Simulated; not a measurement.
# Sc2BSb3: from a guess to a relaxed structure, part 3 of 4

The task: take a trial cell of Sc2BSb3 to zero force and stress.

DFT PBE, scalar-relativistic, plane waves, PAW. Earlier steps stand in the parts before.

### 5 Final relaxation

The end of the coarse run is made exact in the group found at a tolerance of 0.06 Å and reduced to its primitive cell.

input.yaml

```yaml
crystal:
  lattice:
    - [5.552839801, 0.0, 0.0]
    - [-2.7764199005, 4.8089003308, 0.0]
    - [0.0, 0.0, 9.6852382087]
  atoms:
    - { symbol: Sc, position: [0.0, 0.0, 0.7838706155] }
    - { symbol: Sc, position: [0.0, 0.0, 0.2161293845] }
    - { symbol: B, position: [0.0, 0.0, 0.0] }
    - { symbol: Sb, position: [0.3333333333, 0.6666666667, 0.5] }
    - { symbol: Sb, position: [0.6666666667, 0.3333333333, 0.5] }
    - { symbol: Sb, position: [0.0, 0.0, 0.5] }
basis:
  ecutwfc: 420
kpoints:
  mp_grid: { grid: [12, 12, 4] }
hamiltonian:
  xc: pbe
scf:
  occupations: { method: gaussian, width: 0.1 }
output:
  forces: true
  stress: true
  eigenvalues: true
relax:
  adjacent_minimum: "off"
  f_tol: 0.01
  max_steps: 80
  cell: { stress_tol: 0.05 }
```

Started as:

```bash
$ dft run input.yaml --threads 1 --pin off --max-ram 2560MiB --backend cpu --events-out ev --progress --plain --runs-dir out
```

What it wrote:

```text
Warning: RAYON_NUM_THREADS=1 ignored (pool sized by the plan → 1); use --threads N
Engine: dft, x86_64-unknown-linux-gnu
Pseudopotentials: kind: paw
Pseudopotential: Sc, paw, valence charge 11, recommended cutoff 420 eV (normal), Sc.paw
Pseudopotential: B, paw, valence charge 3, recommended cutoff 420 eV (normal), B.paw
Pseudopotential: Sb, paw, valence charge 15, recommended cutoff 420 eV (normal), Sb.paw
Functional definition: PBE
  parameter kappa = 0.804
  parameter beta = 0.06672455060314922
  exchange = pbe_x(kappa = kappa, mu = beta*pi^2/3)
  correlation = pbe_c(beta = beta)
Crystal: 6 atoms, lattice volume = 258.625 Å³
Basis set: ecut = 420 eV, 5085 PW (Γ), exchange–correlation on 80×80×144 points (8 copies of the dense FFT grid, shifted against one another)
Bands: 42, of which v1, the nominal top of the filled ones, is band 35 counted from 1 (34 counted from 0)
Symmetry: 24 space group operations
Space group: P6/mmm (ITA 191), of the structure as read, at distance tolerance 6.4e-5 Å
k-points: 57 of 576
Non-local potential: Sc, projectors of the file, l = 0: 3, l = 1: 2, l = 2: 3, l = 3: 1
Non-local potential: B, projectors of the file, l = 0: 2, l = 1: 2, l = 2: 1
Non-local potential: Sb, projectors of the file, l = 0: 2, l = 1: 2, l = 2: 2, l = 3: 2
PAW form: soft (Blöchl's): semilocal exchange-correlation on the pseudo side does not see the compensation charge
PAW one-centre angular grid: Sc, 590 points (default); XC on 64 Gauss nodes
PAW one-centre angular grid: B, 110 points (default); XC on 64 Gauss nodes
PAW one-centre angular grid: Sb, 590 points (default); XC on 64 Gauss nodes
Initial density: superposition of atomic densities (neutral atoms: chi_scale 0, normalization atom), corrected by the library's trained network
Initial wavefunctions: pseudopotential atomic-orbital guess
Functional: x = pbe(κ = 0.804, μ = 0.2195149727645171), c = pbe(β = 0.06672455060314922)
SCF iter   1: F=—  HF=-23874.088708 eV  |F-HF|=—  |Δ(HF+E_count)|=         —  Δρ=1.45e-2  dr2=3.50e0  ethr=1.77e-3  ⟨swp⟩=6.6  Hψ=9494  notcnv=0
preconditioner: auto → LDOS  [metal: Δε(μ)=0.019 eV  Ē_g=4.868 eV  σ=0.100 eV  W_gap=0.11  n_scr=36 (ndim 8)  ℏωp=11.3 eV  f_vac=0.246  D(μ)=4.91/eV (n_scr^D=34)  β→1.0]
SCF iter   2: F=—  HF=-23873.894961 eV  |F-HF|=—  |Δ(HF+E_count)|=   1.94e-1  Δρ=8.85e-3  dr2=7.33e-1  ethr=1.77e-3  ⟨swp⟩=2.8  Hψ=3798  notcnv=0  defer=77
SCF iter   3: F=—  HF=-23873.863872 eV  |F-HF|=—  |Δ(HF+E_count)|=   3.11e-2  Δρ=1.61e-3  dr2=2.25e-2  ethr=1.05e-3  ⟨swp⟩=2.1  Hψ=3078  notcnv=0  defer=70
SCF iter   4: F=—  HF=-23873.865543 eV  |F-HF|=—  |Δ(HF+E_count)|=   1.67e-3  Δρ=4.18e-4  dr2=6.12e-4  ethr=3.21e-5  ⟨swp⟩=2.0  Hψ=3034  notcnv=0  defer=62
SCF iter   5: F=—  HF=-23873.865494 eV  |F-HF|=—  |Δ(HF+E_count)|=   4.89e-5  Δρ=1.08e-4  dr2=8.08e-5  ethr=8.75e-7  ⟨swp⟩=2.1  Hψ=3813  notcnv=0  defer=62
SCF iter   6: F=—  HF=-23873.865586 eV  |F-HF|=—  |Δ(HF+E_count)|=   9.17e-5  Δρ=5.43e-5  dr2=1.05e-5  ethr=1.15e-7  ⟨swp⟩=2.0  Hψ=3612  notcnv=0  defer=62
SCF iter   7: F=—  HF=-23873.865585 eV  |F-HF|=—  |Δ(HF+E_count)|=   1.52e-6  Δρ=1.82e-5  dr2=1.60e-6  ethr=1.50e-8  ⟨swp⟩=2.0  Hψ=3837  notcnv=0  defer=62
SCF iter   8: F=—  HF=-23873.865585 eV  |F-HF|=—  |Δ(HF+E_count)|=   1.84e-8  Δρ=7.30e-6  dr2=2.04e-7  ethr=2.29e-9  ⟨swp⟩=2.0  Hψ=2864  notcnv=0  defer=62
SCF iter   9: F=-23873.865585 eV  HF=-23873.865585 eV  |F-HF|=3.25e-8  |Δ(HF+E_count)|=   1.03e-9  Δρ=3.34e-6  dr2=4.39e-8  ethr=1.43e-10  ⟨swp⟩=10.8  Hψ=9216  notcnv=0
SCF 1 converged in 9 iterations: F = -23873.865585 eV  dr2 = 4.39e-8
relax step   1: F+E_penalty+E_count = -23873.86558452 eV  Δ(F+E_penalty+E_count) = +0.000e0 eV  max|allowed force component| = 2.677e-1 eV/Å  Δτ_max = 0.0000 Å  P = -0.175 GPa  Ω = 258.625 Å³  (9 SCF iters, dr2 threshold 1.00e-7 eV, accepted)
Crystal: 6 atoms, lattice volume = 258.090 Å³
Initial density: handed on by an earlier stage of this run
Initial wavefunctions: those handed on with the density
iter 1 solved again at ethr=2.96e-4 eV; its pass at ethr=3.10e-3 eV (dr2=2.07e-1 eV) is discarded
SCF iter   1: F=—  HF=-23873.883462 eV  |F-HF|=—  |Δ(HF+E_count)|=         —  Δρ=3.59e-3  dr2=2.08e-1  ethr=2.96e-4  ⟨swp⟩=1.0  Hψ=9325  notcnv=0
preconditioner: auto → LDOS  [metal: Δε(μ)=0.005 eV  Ē_g=4.830 eV  σ=0.100 eV  W_gap=0.03  n_scr=36 (ndim 8)  ℏωp=11.3 eV  f_vac=0.270  D(μ)=7.43/eV (n_scr^D=42)  β→1.0]
SCF iter   2: F=—  HF=-23873.871154 eV  |F-HF|=—  |Δ(HF+E_count)|=   1.23e-2  Δρ=1.20e-3  dr2=6.61e-3  ethr=2.96e-4  ⟨swp⟩=1.2  Hψ=2415  notcnv=0
SCF iter   3: F=—  HF=-23873.871090 eV  |F-HF|=—  |Δ(HF+E_count)|=   6.43e-5  Δρ=5.66e-4  dr2=1.40e-3  ethr=9.44e-6  ⟨swp⟩=2.0  Hψ=2734  notcnv=0
SCF iter   4: F=—  HF=-23873.871092 eV  |F-HF|=—  |Δ(HF+E_count)|=   2.27e-6  Δρ=3.96e-4  dr2=5.87e-4  ethr=2.00e-6  ⟨swp⟩=2.0  Hψ=3488  notcnv=0
SCF iter   5: F=—  HF=-23873.871079 eV  |F-HF|=—  |Δ(HF+E_count)|=   1.25e-5  Δρ=1.06e-4  dr2=4.80e-5  ethr=8.39e-7  ⟨swp⟩=2.0  Hψ=3498  notcnv=0
SCF iter   6: F=—  HF=-23873.871078 eV  |F-HF|=—  |Δ(HF+E_count)|=   1.86e-6  Δρ=2.97e-5  dr2=2.90e-6  ethr=6.86e-8  ⟨swp⟩=2.0  Hψ=2928  notcnv=0
SCF iter   7: F=-23873.871077 eV  HF=-23873.871077 eV  |F-HF|=1.46e-7  |Δ(HF+E_count)|=   2.72e-7  Δρ=7.84e-6  dr2=1.72e-7  ethr=8.57e-10  ⟨swp⟩=8.8  Hψ=11274  notcnv=0
SCF 2 converged in 7 iterations: F = -23873.871077 eV  dr2 = 1.72e-7
relax step   2: F+E_penalty+E_count = -23873.87107721 eV  Δ(F+E_penalty+E_count) = -5.493e-3 eV  max|allowed force component| = 6.383e-2 eV/Å  Δτ_max = 0.0194 Å  P = -0.187 GPa  Ω = 258.090 Å³  energy of the carried Pulay correction = +8.329e-5 eV  (7 SCF iters, dr2 threshold 6.00e-7 eV, accepted)
Crystal: 6 atoms, lattice volume = 256.627 Å³
Basis set: ecut = 420 eV, 5061 PW (Γ), exchange–correlation on 80×80×144 points (8 copies of the dense FFT grid, shifted against one another)
iter 1 solved again at ethr=1.64e-4 eV; its pass at ethr=3.10e-3 eV (dr2=1.15e-1 eV) is discarded
SCF iter   1: F=—  HF=-23873.882215 eV  |F-HF|=—  |Δ(HF+E_count)|=         —  Δρ=2.67e-3  dr2=1.20e-1  ethr=1.64e-4  ⟨swp⟩=1.0  Hψ=9398  notcnv=0
preconditioner: auto → LDOS  [metal: Δε(μ)=0.007 eV  Ē_g=4.857 eV  σ=0.100 eV  W_gap=0.04  n_scr=36 (ndim 8)  ℏωp=11.4 eV  f_vac=0.271  D(μ)=6.79/eV (n_scr^D=36)  β→1.0]
SCF iter   2: F=—  HF=-23873.874846 eV  |F-HF|=—  |Δ(HF+E_count)|=   7.37e-3  Δρ=7.79e-4  dr2=1.64e-3  ethr=1.64e-4  ⟨swp⟩=1.5  Hψ=2431  notcnv=0
SCF iter   3: F=—  HF=-23873.875031 eV  |F-HF|=—  |Δ(HF+E_count)|=   1.85e-4  Δρ=3.29e-4  dr2=4.73e-4  ethr=2.35e-6  ⟨swp⟩=2.1  Hψ=3097  notcnv=0
SCF iter   4: F=—  HF=-23873.875110 eV  |F-HF|=—  |Δ(HF+E_count)|=   7.99e-5  Δρ=2.14e-4  dr2=1.60e-4  ethr=6.76e-7  ⟨swp⟩=2.0  Hψ=3430  notcnv=0
SCF iter   5: F=—  HF=-23873.875083 eV  |F-HF|=—  |Δ(HF+E_count)|=   2.77e-5  Δρ=4.80e-5  dr2=9.33e-6  ethr=2.29e-7  ⟨swp⟩=2.0  Hψ=3436  notcnv=0
SCF iter   6: F=-23873.875082 eV  HF=-23873.875083 eV  |F-HF|=2.04e-7  |Δ(HF+E_count)|=   1.00e-7  Δρ=1.27e-5  dr2=5.20e-7  ethr=8.57e-10  ⟨swp⟩=6.7  Hψ=11105  notcnv=0
SCF 3 converged in 6 iterations: F = -23873.875082 eV  dr2 = 5.20e-7
relax step   3: F+E_penalty+E_count = -23873.87508244 eV  Δ(F+E_penalty+E_count) = -4.005e-3 eV  max|allowed force component| = 2.151e-2 eV/Å  Δτ_max = 0.0067 Å  P = -0.037 GPa  Ω = 256.627 Å³  energy of the carried Pulay correction = +3.119e-4 eV  (6 SCF iters, dr2 threshold 6.00e-7 eV, accepted)
Crystal: 6 atoms, lattice volume = 256.414 Å³
Basis set: ecut = 420 eV, 5049 PW (Γ), exchange–correlation on 80×80×144 points (8 copies of the dense FFT grid, shifted against one another)
iter 1 solved again at ethr=3.80e-5 eV; its pass at ethr=3.10e-3 eV (dr2=2.66e-2 eV) is discarded
SCF iter   1: F=—  HF=-23873.877808 eV  |F-HF|=—  |Δ(HF+E_count)|=         —  Δρ=1.43e-3  dr2=2.88e-2  ethr=3.80e-5  ⟨swp⟩=2.1  Hψ=11309  notcnv=0
preconditioner: auto → LDOS  [metal: Δε(μ)=0.021 eV  Ē_g=4.892 eV  σ=0.100 eV  W_gap=0.12  n_scr=36 (ndim 8)  ℏωp=11.4 eV  f_vac=0.274  D(μ)=6.45/eV (n_scr^D=36)  β→1.0]
SCF iter   2: F=—  HF=-23873.875730 eV  |F-HF|=—  |Δ(HF+E_count)|=   2.08e-3  Δρ=4.78e-4  dr2=4.76e-4  ethr=3.80e-5  ⟨swp⟩=2.0  Hψ=2542  notcnv=0
SCF iter   3: F=—  HF=-23873.875794 eV  |F-HF|=—  |Δ(HF+E_count)|=   6.35e-5  Δρ=2.24e-4  dr2=2.07e-4  ethr=6.79e-7  ⟨swp⟩=2.0  Hψ=3449  notcnv=0
SCF iter   4: F=—  HF=-23873.875782 eV  |F-HF|=—  |Δ(HF+E_count)|=   1.23e-5  Δρ=1.39e-4  dr2=6.31e-5  ethr=2.96e-7  ⟨swp⟩=2.0  Hψ=3426  notcnv=0
SCF iter   5: F=—  HF=-23873.875853 eV  |F-HF|=—  |Δ(HF+E_count)|=   7.13e-5  Δρ=1.80e-5  dr2=2.55e-6  ethr=9.01e-8  ⟨swp⟩=2.0  Hψ=3437  notcnv=0
SCF iter   6: F=-23873.875853 eV  HF=-23873.875853 eV  |F-HF|=1.59e-9  |Δ(HF+E_count)|=   1.23e-7  Δρ=3.95e-6  dr2=6.03e-8  ethr=1.82e-10  ⟨swp⟩=6.1  Hψ=10528  notcnv=0
SCF 4 converged in 6 iterations: F = -23873.875853 eV  dr2 = 6.03e-8
relax step   4: F+E_penalty+E_count = -23873.87585291 eV  Δ(F+E_penalty+E_count) = -7.705e-4 eV  max|allowed force component| = 1.304e-2 eV/Å  Δτ_max = 0.0044 Å  P = +0.016 GPa  Ω = 256.414 Å³  energy of the carried Pulay correction = +3.453e-4 eV  (6 SCF iters, dr2 threshold 1.27e-7 eV, accepted)
Crystal: 6 atoms, lattice volume = 256.518 Å³
iter 1 solved again at ethr=3.19e-6 eV; its pass at ethr=3.10e-3 eV (dr2=2.24e-3 eV) is discarded
SCF iter   1: F=—  HF=-23873.875958 eV  |F-HF|=—  |Δ(HF+E_count)|=         —  Δρ=3.87e-4  dr2=2.31e-3  ethr=3.19e-6  ⟨swp⟩=1.0  Hψ=9171  notcnv=0
preconditioner: auto → LDOS  [metal: Δε(μ)=0.009 eV  Ē_g=4.886 eV  σ=0.100 eV  W_gap=0.05  n_scr=36 (ndim 8)  ℏωp=11.4 eV  f_vac=0.274  D(μ)=6.84/eV (n_scr^D=36)  β→1.0]
SCF iter   2: F=—  HF=-23873.875809 eV  |F-HF|=—  |Δ(HF+E_count)|=   1.48e-4  Δρ=1.29e-4  dr2=7.06e-5  ethr=3.19e-6  ⟨swp⟩=1.6  Hψ=2441  notcnv=0
SCF iter   3: F=—  HF=-23873.875820 eV  |F-HF|=—  |Δ(HF+E_count)|=   1.13e-5  Δρ=5.49e-5  dr2=1.02e-5  ethr=1.01e-7  ⟨swp⟩=2.0  Hψ=2682  notcnv=0
SCF iter   4: F=—  HF=-23873.875890 eV  |F-HF|=—  |Δ(HF+E_count)|=   7.00e-5  Δρ=3.34e-5  dr2=4.11e-6  ethr=1.45e-8  ⟨swp⟩=2.0  Hψ=3439  notcnv=0
SCF iter   5: F=—  HF=-23873.875890 eV  |F-HF|=—  |Δ(HF+E_count)|=   6.52e-7  Δρ=5.96e-6  dr2=1.20e-7  ethr=5.87e-9  ⟨swp⟩=2.0  Hψ=3437  notcnv=0
SCF iter   6: F=—  HF=-23873.875890 eV  |F-HF|=—  |Δ(HF+E_count)|=   9.78e-9  Δρ=1.61e-6  dr2=1.07e-8  ethr=1.52e-11  ⟨swp⟩=6.8  Hψ=9333  notcnv=0
SCF iter   7: F=-23873.875890 eV  HF=-23873.875890 eV  |F-HF|=4.07e-10  |Δ(HF+E_count)|=   1.21e-9  Δρ=4.18e-7  dr2=6.72e-10  ethr=1.52e-11  ⟨swp⟩=5.3  Hψ=7851  notcnv=0
SCF 5 converged in 7 iterations: F = -23873.875890 eV  dr2 = 6.72e-10
relax step   5: F+E_penalty+E_count = -23873.87588978 eV  Δ(F+E_penalty+E_count) = -3.687e-5 eV  max|allowed force component| = 3.756e-4 eV/Å  Δτ_max = 0.0014 Å  P = +0.001 GPa  Ω = 256.518 Å³  energy of the carried Pulay correction = +3.290e-4 eV  (7 SCF iters, dr2 threshold 1.06e-8 eV, accepted)
Initial wavefunctions: pseudopotential atomic-orbital guess (no wavefunctions were taken with the density)
iter 1 solved again at ethr=1.16e-6 eV; its pass at ethr=3.10e-3 eV (dr2=8.12e-4 eV) is discarded
SCF iter   1: F=—  HF=-23873.875495 eV  |F-HF|=—  |Δ(HF+E_count)|=         —  Δρ=8.38e-6  dr2=2.55e-8  ethr=1.16e-6  ⟨swp⟩=3.5  Hψ=15230  notcnv=0
eigensolver tolerance schedule: the retry pair's looser diagonalisation over-reported the residual by 31788.93 of it (diagonalisation noise at an unbounded share of the residual, at the tolerance the schedule requests for it); recorded, not acted on — ethr = c·dr2/N_el stays at c = 1.0e-1
preconditioner: auto → LDOS  [metal: Δε(μ)=0.009 eV  Ē_g=4.889 eV  σ=0.100 eV  W_gap=0.05  n_scr=36 (ndim 8)  ℏωp=11.4 eV  f_vac=0.274  D(μ)=6.80/eV (n_scr^D=36)  β→1.0]
SCF iter   2: F=—  HF=-23873.875577 eV  |F-HF|=—  |Δ(HF+E_count)|=   8.23e-5  Δρ=2.44e-6  dr2=3.43e-8  ethr=3.65e-11  ⟨swp⟩=4.2  Hψ=6697  notcnv=0
SCF iter   3: F=—  HF=-23873.875577 eV  |F-HF|=—  |Δ(HF+E_count)|=   3.56e-9  Δρ=4.29e-7  dr2=1.80e-9  ethr=3.65e-11  ⟨swp⟩=2.0  Hψ=2697  notcnv=0
SCF iter   4: F=—  HF=-23873.875577 eV  |F-HF|=—  |Δ(HF+E_count)|=  3.64e-12  Δρ=2.75e-7  dr2=2.20e-10  ethr=2.57e-12  ⟨swp⟩=2.0  Hψ=2744  notcnv=0
SCF iter   5: F=-23873.875577 eV  HF=-23873.875577 eV  |F-HF|=7.28e-12  |Δ(HF+E_count)|=  3.64e-11  Δρ=4.03e-8  dr2=5.53e-12  ethr=1.00e-12  ⟨swp⟩=6.1  Hψ=8554  notcnv=0
SCF 6 converged in 5 iterations: F = -23873.875577 eV  dr2 = 5.53e-12
relax step   6: F+E_penalty+E_count = -23873.87557729 eV  Δ(F+E_penalty+E_count) = +3.125e-4 eV  max|allowed force component| = 3.610e-4 eV/Å  Δτ_max = 0.0000 Å  P = +0.001 GPa  Ω = 256.518 Å³  stress off target by 9.95e-4 GPa  SCF on the basis re-selected at this cell (its energy is not comparable with the rows above)  (5 SCF iters)
basis re-selected at this cell: Δ(F+E_penalty+E_count) = +3.125e-4 eV, ΔP = +0.000 GPa vs the last step (what re-selecting the basis moved, of the pressure what is left beyond the Pulay correction that the steps carried, after the strain that the cell walked since its last selection, with what the two solves' SCF thresholds leave and, on support functions, any second-order correction that the steps lacked; it is no measure of the basis error at this ecutwfc). This SCF's stress stands 9.95e-4 GPa from its target on what of the cell is left free (relax.cell.stress_tol is 5.00e-2 GPa) and its largest allowed force component is 3.61e-4 eV/Å (relax.f_tol is 1.00e-2 eV/Å): within both
SCF converged after 5 iterations
Free energy (F): -23873.875577 eV
Harris-Foulkes:  -23873.875577 eV  (|F-HF|=7.28e-12)
Internal energy: -23873.841574 eV  (E = F + TS)
E sigma→0 (E₀):  -23873.858575 eV
Entropy (-TS):   -0.034004 eV (-5.667 meV/atom)
Fermi energy:    4.043474 eV
--- Per-component energies (eV) ---
  E_band       = -1223.088293
  E_kinetic    = 1183.982540
  E_local      = -11812.439221  (includes V_loc(G=0)·N_el)
  E_nonlocal   = 1271.805588
  E_hartree    = 5215.430466
  E_xc         = -650.313355
  E_vxc        = -577.194506  (∫ρ·V_xc dr)
  E_paw        = -15716.964404  (= ΣΔE_a)
  E_vpaw       = -1720.103680  (= ΣTr[D̂ρ^β])
  E_aug_tail   = 0.000015  (compensation charges beyond the density's cutoff)
  E_ewald      = -3365.343203
  E_smearing   = -0.034004  (= −TS)
  E_closure    = 0.000000  (closes the sum)
  Σ components = -23873.875577   (vs F -23873.875577, Δ=0.00e0)
--- Forces (eV/Å), atoms counted from 1 ---
  atom   1  Sc    -0.00000000     0.00000000     0.00036097
  atom   2  Sc     0.00000000    -0.00000000    -0.00036097
  atom   3  B     -0.00000000     0.00000000     0.00000000
  atom   4  Sb    -0.00000000     0.00000000    -0.00000000
  atom   5  Sb    -0.00000000     0.00000000     0.00000000
  atom   6  Sb     0.00000000    -0.00000000     0.00000000
  max |Σ_I F_I| component: 4.34e-19 eV/Å
--- Stress (GPa, compression-positive) ---
        0.000995      -0.000000       0.000000
       -0.000000       0.000995      -0.000000
        0.000000      -0.000000       0.000947
  P = ⅓ Tr σ = 0.0010 GPa (0.010 kbar)
--- Band table (eV; the first three rows and the last of 57) ---
  k-point 0: bands = ["-45.9723", "-45.9723", "-25.0373", "-25.0373", "-25.0074", "-24.9817", "-24.9817", "-24.9675", "-24.9675", "-24.9366", "-24.9366", "-24.8913", "-24.8913", "-24.8706", "-24.8631", "-24.8631", "-24.8275", "-24.7980", "-24.7980", "-24.7806", "-24.7806", "-24.3671", "-24.2882", "-7.6595", "-3.3053", "-2.8767", "-0.6535", "-0.0984", "0.7160", "0.7160", "1.0334", "1.0334", "2.8170", "4.0335", "4.0335", "4.1082", "4.8149", "4.9097", "5.2197", "5.2197", "5.2509", "5.2509"]
  k-point 1: bands = ["-45.9724", "-45.9722", "-25.0373", "-25.0373", "-25.0073", "-24.9817", "-24.9817", "-24.9675", "-24.9675", "-24.9366", "-24.9366", "-24.8913", "-24.8913", "-24.8706", "-24.8631", "-24.8631", "-24.8275", "-24.7973", "-24.7973", "-24.7813", "-24.7813", "-24.3683", "-24.2871", "-7.6589", "-3.2974", "-2.8767", "-0.8950", "0.2211", "0.7184", "0.7184", "1.0336", "1.0336", "2.9278", "3.9551", "3.9551", "4.1930", "4.2646", "4.9084", "5.2071", "5.2071", "5.3956", "5.3956"]
  k-point 2: bands = ["-45.9725", "-45.9721", "-25.0373", "-25.0373", "-25.0073", "-24.9817", "-24.9817", "-24.9675", "-24.9675", "-24.9367", "-24.9367", "-24.8913", "-24.8913", "-24.8706", "-24.8631", "-24.8631", "-24.8275", "-24.7966", "-24.7966", "-24.7820", "-24.7820", "-24.3695", "-24.2861", "-7.6583", "-3.2892", "-2.8767", "-1.0446", "0.4532", "0.7208", "0.7208", "1.0338", "1.0338", "3.3251", "3.4680", "3.8899", "3.8899", "4.3492", "4.9070", "5.1785", "5.1785", "5.4261", "5.4261"]
  k-point 56: bands = ["-45.9725", "-45.9721", "-25.0565", "-25.0565", "-25.0548", "-24.9786", "-24.9500", "-24.9500", "-24.9386", "-24.9364", "-24.9364", "-24.8940", "-24.8754", "-24.8754", "-24.8649", "-24.8455", "-24.8455", "-24.7968", "-24.7968", "-24.7822", "-24.7822", "-24.3694", "-24.2858", "-5.8316", "-5.3941", "-5.3941", "-0.8180", "1.7019", "1.8236", "1.8236", "1.8888", "2.4374", "2.4374", "3.6496", "3.6496", "3.6789", "5.2789", "5.3144", "5.3144", "5.4899", "5.4899", "5.5948"]
--- Relaxed structure (5 steps of the walk, 5 accepted, 1 SCFs on fresh bases) ---
  F+E_penalty+E_count = -23873.87557729 eV   max|allowed force component| = 3.610e-4 eV/Å   (the final SCF, on the basis selected at the relaxed cell)
  cell:  # Å, volume = 256.5181 Å³
    - [5.5470390647978425, -4.5460478490105555e-34, 7.31284608199978e-19]
    - [-2.7735195323989212, 4.803876745899606, -3.6564230409999044e-19]
    - [1.275503324894314e-18, -2.9277032173991e-33, 9.62642355110092]
  atoms:
    - { symbol: Sc, position: [-9.721966478589349e-20, 7.092059948379888e-36, 0.7868829276776077] }
    - { symbol: Sc, position: [9.721966478589356e-20, -1.627001988157721e-35, 0.21311707232239213] }
    - { symbol: B, position: [2.04663735683958e-35, 7.092059948379817e-36, 2.9851674589661433e-20] }
    - { symbol: Sb, position: [0.3333333333333333, 0.6666666666666667, 0.5] }
    - { symbol: Sb, position: [0.6666666666666667, 0.33333333333333337, 0.5] }
    - { symbol: Sb, position: [2.407412430484045e-35, 7.092059948379845e-36, 0.5] }
```

Run time: 1.8 min. Hardware: 1 thread of Intel Xeon 6975P-C (Granite Rapids), shared host; peak memory 0.82 GiB.

Step by step:

| step | E - E(step 1) (eV/cell) | largest force component (eV/Å) | pressure (GPa) | volume (Å³) |
| --- | --- | --- | --- | --- |
| 1 | 0.0000 | 0.2677 | -0.18 | 258.63 |
| 2 | -0.0055 | 0.0638 | -0.19 | 258.09 |
| 3 | -0.0095 | 0.0215 | -0.04 | 256.63 |
| 4 | -0.0103 | 0.0130 | 0.02 | 256.41 |
| 5 | -0.0103 | 0.0004 | 0.00 | 256.52 |
| 6 | -0.0100 | 0.0004 | 0.00 | 256.52 |

Step 1 is the start. Step 6 repeats the geometry before it on a plane-wave basis chosen anew for that cell, so its energy need not be comparable with the rows above.

|  | before | after | change |
| --- | --- | --- | --- |
| a (Å) | 5.553 | 5.547 | -0.1 % |
| b (Å) | 5.553 | 5.547 | -0.1 % |
| c (Å) | 9.685 | 9.626 | -0.6 % |
| volume (Å³/atom) | 43.10 | 42.75 | -0.8 % |
| shortest distance (Å) | 2.093 | 2.052 | -2.0 % |
| space group (0.01 Å) | P6/mmm | P6/mmm | same |

The run keeps the 24 symmetry operations of the start, so it could not have lowered the symmetry.

(Continued in part 4 of 4.)
